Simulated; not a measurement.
# LiPd3: one candidate structure, part 2 of 2

Where does LiPd3 go from the start given, random cell with space group Im-3m (No. 229)?

DFT PBE, scalar-relativistic, plane waves, PAW.

### Step 3. Full relaxation

input.yaml reads:

```yaml
crystal:
  lattice:
    - [-2.5866117546, 2.5866117546, 2.5866117546]
    - [2.5866117546, -2.5866117546, 2.5866117546]
    - [2.5866117546, 2.5866117546, -2.5866117546]
  atoms:
    - { symbol: Li, position: [0.0, 0.0, 0.0] }
    - { symbol: Pd, position: [0.0, 0.5, 0.5] }
    - { symbol: Pd, position: [0.5, 0.0, 0.5] }
    - { symbol: Pd, position: [0.5, 0.5, 0.0] }
basis:
  ecutwfc: 420
kpoints:
  mp_grid: { grid: [12, 12, 12] }
hamiltonian:
  xc: pbe
scf:
  occupations: { method: gaussian, width: 0.1 }
output:
  forces: true
  stress: true
  eigenvalues: true
relax:
  adjacent_minimum: "off"
  f_tol: 0.01
  max_steps: 80
  cell: { stress_tol: 0.05 }
```

Started as:

```sh
$ dft run input.yaml --threads 1 --pin off --max-ram 2560MiB --backend cpu --events-out ev --progress --plain --runs-dir out
```

Standard output, cut to the lines that bear on the results:

```text
Warning: RAYON_NUM_THREADS=1 ignored (pool sized by the plan → 1); use --threads N
[...]
Pseudopotentials: kind: paw
Pseudopotential: Li, paw, valence charge 3, recommended cutoff 420 eV (normal), Li.paw
Pseudopotential: Pd, paw, valence charge 18, recommended cutoff 420 eV (normal), Pd.paw
Functional definition: PBE
[...]
Crystal: 4 atoms, lattice volume = 69.224 Å³
Basis set: ecut = 420 eV, 1409 PW (Γ), exchange–correlation on 60×60×60 points (8 copies of the dense FFT grid, shifted against one another)
Bands: 35, of which v1, the nominal top of the filled ones, is band 29 counted from 1 (28 counted from 0)
Symmetry: 48 space group operations
Space group: Im-3m (ITA 229), of the structure as read, at distance tolerance 4.1e-5 Å
k-points: 72 of 1728
[...]
SCF iter   1: F=—  HF=-21122.148349 eV  |F-HF|=—  |Δ(HF+E_count)|=         —  Δρ=7.29e-3  dr2=1.27e-2  ethr=1.77e-3  ⟨swp⟩=5.8  Hψ=9731  notcnv=0  defer=7
[...]
        0.019607       0.000000       0.000000
       -0.000000       0.019607       0.000000
        0.000000      -0.000000       0.019607
  P = ⅓ Tr σ = 0.0196 GPa (0.196 kbar)
--- Band table (eV; the first three rows and the last of 72) ---
[...]
--- Relaxed structure (2 steps of the walk, 2 accepted, 1 SCFs on fresh bases) ---
  F+E_penalty+E_count = -21122.14562534 eV   max|allowed force component| = 1.063e-28 eV/Å   (the final SCF, on the basis selected at the relaxed cell)
  cell:  # Å, volume = 69.1355 Å³
    - [-2.5855152386054607, 2.5855152386054607, 2.5855152386054607]
    - [2.5855152386054607, -2.5855152386054607, 2.5855152386054607]
    - [2.5855152386054607, 2.5855152386054607, -2.5855152386054607]
  atoms:
    - { symbol: Li, position: [-8.040794426748177e-36, 4.7469166193779367e-35, 4.5633174700708757e-35] }
    - { symbol: Pd, position: [-4.5626416742931317e-35, 0.49999999999999994, 0.49999999999999994] }
    - { symbol: Pd, position: [0.49999999999999994, -5.486286834656713e-35, 0.49999999999999994] }
    - { symbol: Pd, position: [0.49999999999999994, 0.49999999999999994, -2.7031425151514165e-35] }
```

It took 22 s on 1 thread of Arm Neoverse V2, shared host; peak memory 0.41 GiB.

Step by step:

```
step  energy from step 1 (eV/cell)  largest force component (eV/Å)  pressure (GPa)  volume (Å³)
   1                        0.0000                          0.0000           -0.09        69.22
   2                        0.0000                          0.0000            0.02        69.14
   3                        0.0000                          0.0000            0.02        69.14
```

Step 1 is the start. Step 3 repeats the geometry before it on a plane-wave basis chosen anew for that cell, so its energy need not be comparable with the rows above.

Lengths and angles in the start's conventional setting:

|  | before | after | change |
| --- | --- | --- | --- |
| a (Å) | 5.173 | 5.171 | 0.0 % |
| b (Å) | 5.173 | 5.171 | 0.0 % |
| c (Å) | 5.173 | 5.171 | 0.0 % |
| volume (Å³/atom) | 17.31 | 17.28 | -0.1 % |
| shortest distance (Å) | 2.587 | 2.586 | 0.0 % |
| space group (0.01 Å) | Im-3m | Im-3m | same |

The run keeps the 48 symmetry operations of the start, so it could not have lowered the symmetry.

### Step 4. Changed: occupations.method methfessel_paxton, occupations.width 0.005

input.yaml reads:

```yaml
crystal:
  lattice:
    - [-2.5855152386, 2.5855152386, 2.5855152386]
    - [2.5855152386, -2.5855152386, 2.5855152386]
    - [2.5855152386, 2.5855152386, -2.5855152386]
  atoms:
    - { symbol: Li, position: [0.0, 0.0, 0.0] }
    - { symbol: Pd, position: [0.0, 0.5, 0.5] }
    - { symbol: Pd, position: [0.5, 0.0, 0.5] }
    - { symbol: Pd, position: [0.5, 0.5, 0.0] }
basis:
  ecutwfc: 420
kpoints:
  mp_grid: { grid: [12, 12, 12] }
hamiltonian:
  xc: pbe
scf:
  occupations: { method: methfessel_paxton, width: 0.005 }
output:
  forces: true
  eigenvalues: true
  stress: true
```

Started as:

```sh
$ dft run input.yaml --threads 1 --pin off --max-ram 2560MiB --backend cpu --events-out ev --progress --plain --runs-dir out
```

Standard output, cut to the lines that bear on the results:

```text
Warning: RAYON_NUM_THREADS=1 ignored (pool sized by the plan → 1); use --threads N
[...]
Pseudopotentials: kind: paw
Pseudopotential: Li, paw, valence charge 3, recommended cutoff 420 eV (normal), Li.paw
Pseudopotential: Pd, paw, valence charge 18, recommended cutoff 420 eV (normal), Pd.paw
Functional definition: PBE
[...]
Crystal: 4 atoms, lattice volume = 69.136 Å³
Basis set: ecut = 420 eV, 1409 PW (Γ), exchange–correlation on 60×60×60 points (8 copies of the dense FFT grid, shifted against one another)
Bands: 35, of which v1, the nominal top of the filled ones, is band 29 counted from 1 (28 counted from 0)
Symmetry: 48 space group operations
Space group: Im-3m (ITA 229), of the structure as read, at distance tolerance 4.1e-5 Å
k-points: 72 of 1728
[...]
SCF iter   1: F=—  HF=-21122.131213 eV  |F-HF|=—  |Δ(HF+E_count)|=         —  Δρ=7.25e-3  dr2=1.29e-2  ethr=1.77e-3  ⟨swp⟩=6.2  Hψ=9712  notcnv=0
[...]
SCF converged after 7 iterations
Stability not checked: this state was not tested for a lower state beside it, because cold or Methfessel-Paxton smearing, or corrected tetrahedra, fill the levels in a way that the test cannot read (fill_not_monotonic; see scf.lower_state_search)
Free energy (F): -21122.128848 eV
[...]
E sigma→0 (E₀):  -21122.128847 eV
Entropy (-TS):   -0.000002 eV (-0.001 meV/atom)
Fermi energy:    11.891517 eV
[...]
--- Forces (eV/Å), atoms counted from 1 ---
  atom   1  Li    -0.00000000     0.00000000     0.00000000
  atom   2  Pd    -0.00000000    -0.00000000     0.00000000
  atom   3  Pd     0.00000000     0.00000000     0.00000000
  atom   4  Pd     0.00000000    -0.00000000    -0.00000000
[...]
--- Stress (GPa, compression-positive) ---
        0.013306       0.000000      -0.000000
        0.000000       0.013306      -0.000000
       -0.000000       0.000000       0.013306
  P = ⅓ Tr σ = 0.0133 GPa (0.133 kbar)
--- Band table (eV; the first three rows and the last of 72) ---
[...]
```

Run time: 6.6 s. Hardware: 1 thread of Arm Neoverse V2, shared host; peak memory 0.39 GiB.

```tsv
run	ending	energy change	pressure (GPa)	gap (eV)	force (eV/Å)	cycles	time
step 3	converged	0	0.0	0.00	0.00	-	22 s
variant	converged	+0.4 meV/atom (σ→0)	0.0	0.00	0.00	7	6.6 s
```

Changing the smearing leaves the energy as it was (+0.4 meV/atom).

### Step 5. Results

What follows sums up all 2 parts. Changes of volume or cell count from the first structure of part 1.

Formation energies count from the elements, computed with the same settings in runs not shown here.

```
                          quantity                                                                      value
               cell (conventional)  a = 5.171 Å, b = 5.171 Å, c = 5.171 Å, α = 90.00°, β = 90.00°, γ = 90.00°
                       space group                                                            Im-3m (No. 229)
                            volume                                                              17.28 Å³/atom
                   gap on the mesh                                                               none (metal)
formation energy from the elements                                                             +0.277 eV/atom
```

In words: The space group stayed Im-3m, and from the first guess the volume went from 15.61 to 17.28 Å³/atom. The formation energy of +0.28 eV/atom is positive, so the elements lie lower than this structure; another structure of the compound can lie lower.
